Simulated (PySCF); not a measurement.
# C₄H₈FNSi₂: a tour of settings, part 2 of 2

PySCF 2.14.0. Atoms count from 0.

## (5) Spin-spin couplings: BLYP/6-31++G**

The job: settings as JSON, then the geometry in Å.

```
{"job": {"kind": "j", "xc": "BLYP", "basis": "6-31++G**"}, "charge": 0, "multiplicity": 1}
C      3.138452     0.671397     1.396715
C      2.240208     0.637097     0.598016
Si     0.830171     0.561818    -0.600172
C     -0.794169     1.219448     0.145858
C     -1.528982     0.066942     0.823447
F     -1.026124    -0.085083     2.117810
Si    -1.200917    -1.573865    -0.117921
N      0.278179    -1.071608    -0.856208
H      3.926655     0.703053     2.093627
H      1.209614     1.171830    -1.878083
H     -1.434067     1.608157    -0.646198
H     -0.643132     2.026355     0.863136
H     -2.587962     0.307864     0.970599
H     -2.238901    -1.825714    -1.124350
H     -1.030415    -2.678742     0.820834
H      0.853791    -1.730005    -1.351037
```

With the program's defaults for keys left out, this is: BLYP/6-31++G** indirect spin-spin coupling, non-relativistic, gas phase.

Log:

```text
coarse grid: 14704 points
cycle   1  E = -890.5769159252  dE =  8.366e-01  |g| = 8.770e-01  |ddm| = 1.239e+01
cycle   2  E = -890.1043230827  dE =  4.726e-01  |g| = 1.651e+00  |ddm| = 2.259e+01
cycle   3  E = -890.7377615444  dE = -6.334e-01  |g| = 2.804e-01  |ddm| = 1.652e+01
cycle   4  E = -890.7528578404  dE = -1.510e-02  |g| = 1.546e-01  |ddm| = 1.376e+00
cycle   5  E = -890.7578459777  dE = -4.988e-03  |g| = 7.780e-02  |ddm| = 5.982e-01
cycle   6  E = -890.7593582128  dE = -1.512e-03  |g| = 1.392e-02  |ddm| = 3.348e-01
cycle   7  E = -890.7594058556  dE = -4.764e-05  |g| = 4.936e-03  |ddm| = 1.400e-01
cycle   8  E = -890.7594120674  dE = -6.212e-06  |g| = 9.725e-04  |ddm| = 2.347e-02
final grid: 134256 points
cycle   9  E = -890.6673200025  dE = -1.830e-05  |g| = 1.249e-02  |ddm| = 2.371e-01
cycle  10  E = -890.6672226534  dE =  9.735e-05  |g| = 2.562e-02  |ddm| = 1.430e-01
cycle  11  E = -890.6673515876  dE = -1.289e-04  |g| = 2.001e-03  |ddm| = 7.926e-02
cycle  12  E = -890.6673526539  dE = -1.066e-06  |g| = 4.554e-04  |ddm| = 1.975e-02
cycle  13  E = -890.6673526915  dE = -3.763e-08  |g| = 2.764e-04  |ddm| = 2.655e-03
cycle  14  E = -890.6673527102  dE = -1.869e-08  |g| = 7.619e-05  |ddm| = 7.290e-04
cycle  15  E = -890.6673527117  dE = -1.512e-09  |g| = 2.878e-05  |ddm| = 7.148e-04
cycle  16  E = -890.6673527119  dE = -1.942e-10  |g| = 6.870e-06  |ddm| = 8.560e-05
converged SCF energy = -890.6673527119

Indirect spin-spin couplings (Hz)
  i      j    bonds     total        FC       PSO       DSO        SD
  0 C    1 C    1    132.719   130.244     2.394     0.081         -
  0 C    2 Si   2    -13.132   -11.790    -0.911     0.059    -0.490
  0 C    3 C    3      1.817     1.863    -0.008    -0.037         -
  0 C    5 F    5      0.365     0.515    -0.253     0.015     0.088
  0 C    7 N    3     -0.757    -0.839     0.021     0.016     0.044
  0 C    8 H    1    240.854   241.458    -1.089     0.484         -
  0 C    9 H    3      4.852     4.794     0.366    -0.308         -
  0 C   10 H    4      0.598     0.694     0.208    -0.304         -
  0 C   12 H    5      0.247     0.336     0.169    -0.257         -
  0 C   13 H    5      0.263     0.397     0.122    -0.256         -
  0 C   15 H    4     -0.250    -0.188     0.096    -0.159         -
  1 C    2 Si   1    -76.363   -77.656     1.855    -0.134    -0.428
  1 C    3 C    2      4.656     4.695    -0.061     0.023         -
  1 C    4 C    3     -0.210    -0.219     0.000     0.008         -
  1 C    5 F    4      0.247     0.230    -0.119     0.157    -0.021
  1 C    6 Si   3     -0.619    -0.638    -0.008     0.017     0.010
  1 C    7 N    2     -1.851    -1.866     0.069    -0.009    -0.046
  1 C    8 H    2     31.205    28.454     3.936    -1.185         -
  1 C    9 H    2     19.953    20.152    -0.091    -0.108         -
  1 C   10 H    3      3.590     3.751     0.129    -0.290         -
  1 C   11 H    3      0.282     0.163    -0.068     0.187         -
  1 C   12 H    4      0.452     0.539     0.171    -0.257         -
  1 C   13 H    4      1.368     1.537     0.103    -0.272         -
  1 C   14 H    4     -0.171    -0.150     0.021    -0.042         -
  1 C   15 H    3     -0.705    -0.717     0.044    -0.031         -
  2 Si   3 C    1    -62.434   -62.529     1.428    -0.134    -1.199
  2 Si   4 C    2     -0.561    -0.929     0.325    -0.045     0.088
  2 Si   5 F    3      0.763     0.571     0.132    -0.019     0.080
  2 Si   6 Si   2     10.418    10.932    -0.507    -0.005    -0.002
  2 Si   7 N    1     15.381    17.190    -2.123     0.059     0.256
  2 Si   8 H    3     -4.085    -4.080    -0.190     0.247    -0.063
  2 Si   9 H    1   -211.511  -211.635     1.003    -0.396    -0.483
  2 Si  10 H    2      3.198     3.083     0.252    -0.009    -0.129
  2 Si  11 H    2      1.881     1.953     0.131     0.008    -0.211
  2 Si  12 H    3    -13.442   -13.509    -0.174     0.252    -0.010
  2 Si  13 H    3     -3.278    -3.495     0.001     0.194     0.022
  2 Si  14 H    3     -2.661    -2.879    -0.014     0.219     0.014
  2 Si  15 H    2     -0.958    -1.804     0.719     0.246    -0.119
  3 C    4 C    1     44.352    45.024    -0.980     0.308         -
  3 C    5 F    2     18.974    19.730    -1.348     0.123     0.469
  3 C    6 Si   2     -4.522    -4.799     0.217    -0.023     0.082
  3 C    7 N    2     -3.333    -3.388     0.070    -0.021     0.006
  3 C    8 H    4     -0.622    -0.521     0.082    -0.184         -
  3 C    9 H    2      7.478     7.718    -0.078    -0.162         -
  3 C   10 H    1    140.455   138.217     1.199     1.040         -
  3 C   11 H    1    150.400   148.415     0.936     1.049         -
  3 C   12 H    2     -0.272    -0.271    -0.008     0.008         -
  3 C   13 H    3      0.413     0.471     0.053    -0.111         -
  3 C   14 H    3      1.005     1.229     0.128    -0.352         -
  3 C   15 H    3      4.521     4.744     0.282    -0.504         -
  4 C    5 F    1   -191.017  -242.435    31.398     1.041    18.979
  4 C    6 Si   1    -62.695   -61.887     0.927    -0.148    -1.587
  4 C    7 N    2     -3.199    -3.199     0.033    -0.028    -0.006
  4 C    9 H    3      3.218     3.450     0.072    -0.304         -
  4 C   10 H    2      3.009     2.821     0.016     0.172         -
  4 C   11 H    2     -4.032    -4.158     0.023     0.103         -
  4 C   12 H    1    164.244   163.263    -0.301     1.281         -
  4 C   13 H    2     10.821    10.973    -0.115    -0.038         -
  4 C   14 H    2      1.308     1.472    -0.083    -0.081         -
  4 C   15 H    3      6.421     6.660     0.226    -0.465         -
  5 F    6 Si   2    -25.219   -28.758     4.013    -0.052    -0.422
  5 F    7 N    3     -0.096    -0.218    -0.034     0.012     0.144
  5 F    8 H    6     -0.426    -0.234    -0.018    -0.212     0.038
  5 F    9 H    4     -0.856    -0.033     0.638    -1.382    -0.079
  5 F   10 H    3     41.557    43.417    -0.156    -1.605    -0.099
  5 F   11 H    3     24.751    24.034     0.549     0.671    -0.504
  5 F   12 H    2     46.522    39.838     9.737    -0.387    -2.665
  5 F   13 H    3     18.952    20.444    -0.010    -1.514     0.033
  5 F   14 H    3     11.395    11.129     0.009     0.538    -0.281
  6 Si   7 N    1     14.713    16.505    -2.086     0.054     0.241
  6 Si   9 H    3     -4.664    -4.894    -0.021     0.251     0.001
  6 Si  10 H    3      0.218     0.057     0.068     0.027     0.066
  6 Si  11 H    3     -8.668    -8.763    -0.163     0.271    -0.012
  6 Si  12 H    2     -5.199    -5.124     0.081     0.042    -0.198
  6 Si  13 H    1   -182.779  -182.882     0.937    -0.345    -0.489
  6 Si  14 H    1   -205.477  -205.582     1.024    -0.358    -0.560
  6 Si  15 H    2     -1.776    -2.525     0.647     0.285    -0.184
  7 N    8 H    4      0.302     0.284    -0.035     0.076    -0.023
  7 N    9 H    2     -4.758    -4.873     0.051     0.057     0.007
  7 N   10 H    3      0.021     0.044    -0.039     0.016    -0.000
  7 N   11 H    3     -2.116    -2.178    -0.087     0.142     0.007
  7 N   12 H    3     -1.842    -1.908    -0.082     0.142     0.006
  7 N   13 H    2     -4.290    -4.370     0.007     0.071     0.001
  7 N   14 H    2     -3.369    -3.466     0.013     0.083     0.002
  7 N   15 H    1    -80.102   -76.278    -2.838    -0.485    -0.500
  8 H    9 H    4     -1.102    -0.590     0.633    -1.145         -
  8 H   10 H    5     -0.517    -0.079     0.621    -1.059         -
  8 H   11 H    5     -0.196    -0.005     0.235    -0.426         -
  8 H   12 H    6     -0.434    -0.097     0.576    -0.912         -
  8 H   13 H    6     -0.511    -0.041     0.414    -0.885         -
  8 H   15 H    5     -0.249     0.033     0.418    -0.700         -
  9 H   10 H    3      2.137     2.041    -0.160     0.256         -
  9 H   11 H    3     -0.901    -0.249     0.434    -1.086         -
  9 H   13 H    4     -0.669    -0.245     0.271    -0.696         -
  9 H   14 H    4      0.455     1.439     0.569    -1.553         -
  9 H   15 H    3      0.026     0.249     0.274    -0.497         -
 10 H   11 H    2    -15.778   -15.938     1.803    -1.642         -
 10 H   12 H    3      5.490     5.000    -0.130     0.620         -
 10 H   13 H    4      0.277     0.158    -0.150     0.268         -
 10 H   14 H    4     -1.119    -0.141     0.723    -1.701         -
 10 H   15 H    4     -1.049    -0.386     1.059    -1.722         -
 11 H   12 H    3      2.451     2.397     0.493    -0.438         -
 11 H   13 H    4     -1.196    -0.590     0.816    -1.422         -
 11 H   14 H    4      0.608     1.279     0.787    -1.457         -
 12 H   13 H    3      0.345     0.254    -0.090     0.181         -
 12 H   14 H    3     -0.909    -0.306     0.483    -1.087         -
 13 H   14 H    2     23.698    25.389     0.430    -2.121         -
 13 H   15 H    3     -1.191    -0.668     0.540    -1.064         -
 14 H   15 H    3     -0.355    -0.013     0.340    -0.682         -
```

Run time: 90 s. Hardware: 1 thread of Arm Neoverse N1, shared host; peak memory 0.77 GiB.

This basis has no tight s functions, so the Fermi-contact terms are rough.

A choice of the couplings up to four bonds, sorted by the number of bonds; isotopes 13C, 19F, 1H, 15N, 29Si:

```tsv
pair	bonds	J (Hz)	Fermi contact (Hz)	dihedral (°)
C0–H8	1	240.9	241.5	–
Si2–H9	1	-211.5	-211.6	–
Si6–H14	1	-205.5	-205.6	–
C4–F5	1	-191.0	-242.4	–
Si6–H13	1	-182.8	-182.9	–
C4–H12	1	164.2	163.3	–
C3–H11	1	150.4	148.4	–
C3–H10	1	140.5	138.2	–
C0–C1	1	132.7	130.2	–
F5–H12	2	46.5	39.8	–
C1–H8	2	31.2	28.5	–
F5–Si6	2	-25.2	-28.8	–
H13–H14	2	23.7	25.4	–
C1–H9	2	20.0	20.2	–
C3–F5	2	19.0	19.7	–
H10–H11	2	-15.8	-15.9	–
C0–Si2	2	-13.1	-11.8	–
C4–H13	2	10.8	11.0	–
F5–H10	3	41.6	43.4	-156
F5–H11	3	24.8	24.0	-40
F5–H13	3	19.0	20.4	149
Si2–H12	3	-13.4	-13.5	-161
F5–H14	3	11.4	11.1	22
Si6–H11	3	-8.7	-8.8	-157
C4–H15	3	6.4	6.7	171
H10–H12	3	5.5	5.0	-42
C0–H9	3	4.9	4.8	–
C1–H13	4	1.4	1.5	–
H11–H13	4	-1.2	-0.6	–
H10–H14	4	-1.1	-0.1	–
H8–H9	4	-1.1	-0.6	–
H10–H15	4	-1.0	-0.4	–
```

The spin-dipole term was solved for some atoms only; pairs without it lack that part.

Quadrupole couplings from the field gradients of the same density:

```tsv
atom	isotope	eQq/h (MHz)	η
N7	14N	-3.227	0.42
```

## (6) NMR shieldings: HF/MINI

Same as in step 5 but for these lines:

```diff
@@ -1,2 +1,2 @@
-{"job": {"kind": "j", "xc": "BLYP", "basis": "6-31++G**"}, "charge": 0, "multiplicity": 1}
+{"job": {"kind": "nmr", "xc": "HF", "basis": "MINI", "pop": false, "scf": {"aux": "def2-qzvpp-jkfit"}}, "charge": 0, "multiplicity": 1}
 C      3.138452     0.671397     1.396715
```

Level: GIAO HF/MINI NMR shielding, non-relativistic, gas phase.

Log:

```text
final grid: 134256 points
cycle   1  E = -882.2870891625  dE =  1.421e+00  |g| = 5.111e-01  |ddm| = 6.038e+00
cycle   2  E = -882.3850245967  dE = -9.794e-02  |g| = 2.079e-01  |ddm| = 1.214e+00
cycle   3  E = -882.3992148470  dE = -1.419e-02  |g| = 5.299e-02  |ddm| = 4.249e-01
cycle   4  E = -882.4005013548  dE = -1.287e-03  |g| = 1.667e-02  |ddm| = 1.309e-01
cycle   5  E = -882.4006010087  dE = -9.965e-05  |g| = 5.185e-03  |ddm| = 3.470e-02
cycle   6  E = -882.4006115140  dE = -1.051e-05  |g| = 1.553e-03  |ddm| = 1.031e-02
cycle   7  E = -882.4006125740  dE = -1.060e-06  |g| = 2.845e-04  |ddm| = 3.561e-03
cycle   8  E = -882.4006126295  dE = -5.547e-08  |g| = 6.892e-05  |ddm| = 8.882e-04
cycle   9  E = -882.4006126352  dE = -5.672e-09  |g| = 3.561e-05  |ddm| = 2.168e-04
cycle  10  E = -882.4006126372  dE = -2.043e-09  |g| = 1.714e-05  |ddm| = 1.370e-04
cycle  11  E = -882.4006126378  dE = -5.784e-10  |g| = 6.092e-06  |ddm| = 8.617e-05
converged SCF energy = -882.4006126378

GIAO shielding tensors (ppm)
atom      isotropic    diamagn.    paramagn.     s11        s22        s33       span
  0 C      144.646     262.259    -117.613     90.264     92.533    251.140    160.876
  1 C      175.391     260.165     -84.774    110.683    113.549    301.941    191.258
  2 Si     664.469     867.348    -202.878    607.673    666.878    718.856    111.183
  3 C      228.611     234.455      -5.844    211.099    229.240    245.494     34.395
  4 C      179.130     233.093     -53.963    159.178    161.525    216.685     57.507
  5 F      508.552     459.830      48.722    411.779    522.134    591.743    179.964
  6 Si     688.819     870.518    -181.700    614.255    684.455    767.746    153.491
  7 N      459.502     301.765     157.737    341.571    414.062    622.871    281.300
  8 H       27.619      27.253       0.365     22.078     22.221     38.557     16.478
  9 H       28.243      28.159       0.083     23.639     24.912     36.176     12.537
 10 H       30.609      27.362       3.246     23.633     26.624     41.570     17.937
 11 H       29.677      26.735       2.942     23.509     25.952     39.570     16.061
 12 H       27.391      28.446      -1.055     22.462     23.879     35.832     13.369
 13 H       28.555      29.206      -0.651     23.691     24.937     37.036     13.345
 14 H       28.222      28.711      -0.489     23.951     25.032     35.683     11.733
 15 H       35.297      27.949       7.348     20.557     28.798     56.535     35.978
```

Wall time 4 s (1 thread of Arm Neoverse N1, shared host); peak memory 0.63 GiB.

This run: δ C0 99.0, C1 68.2, C4 64.5, C3 15.0, H12 3.89, H8 3.66 ppm.

## (7) Comparing the runs: NMR shifts

Isotropic shieldings (ppm) of some atoms, chosen among heavy atoms and hydrogens apart, with basis size and wall time:

```tsv
run	C4	H8	H15	Si6	Si2	F5	N7	functions	time
B97-D/pcSseg-0 in water	95.1	30.91	34.26	370.2	384.8	409.8	269.8	96	21 s
PBE0/def2-SVPD	108.1	29.94	31.85	432.3	442.5	415.0	253.9	235	67 s
LDA/pcSseg-1	83.5	29.38	31.17	332.1	342.8	379.1	244.0	190	50 s
HF/MINI	179.1	27.62	35.30	688.8	664.5	508.6	459.5	56	4 s
```

## (8) Summary of results

What follows sums up all 2 parts.

| quantity | value |
| --- | --- |
| shieldings of C, H (B97-D/pcSseg-0, water) | C0 89.7, C4 95.1, C1 104.3, C3 166.5, H12 27.5, H9 27.8, H13 27.8, H14 28.0 ppm and more |
| largest coupling of the table (BLYP/6-31++G**) | 1J(C,H) C0–H8, 240.9 Hz |
| range of the shielding of Si6 (minimal bases aside) | 332.1 to 432.3 ppm |
| property runs in this session | 5, of which 0 failed and 1 gave unsound results |

Single values in the summary come from the first sound run of each kind (B97-D/pcSseg-0; BLYP/6-31++G**), which need not be the best level. At B97-D/pcSseg-0: Shielding is most anisotropic at C1 (span 277 ppm, paramagnetic term -182 ppm). Of the pairs tabulated at BLYP/6-31++G**, C0–H8 couples most strongly (240.9 Hz; Fermi contact 241.5 Hz). Couplings across rotatable bonds belong to this one conformer; where others are populated, the observed values are averages. Leaving out the minimal-basis runs, which are unusable for shieldings: Across the 3 runs the shielding of Si6 moves most, between 332.1 (LDA/pcSseg-1) and 432.3 ppm (PBE0/def2-SVPD). Couplings from bases without tight functions are rough.
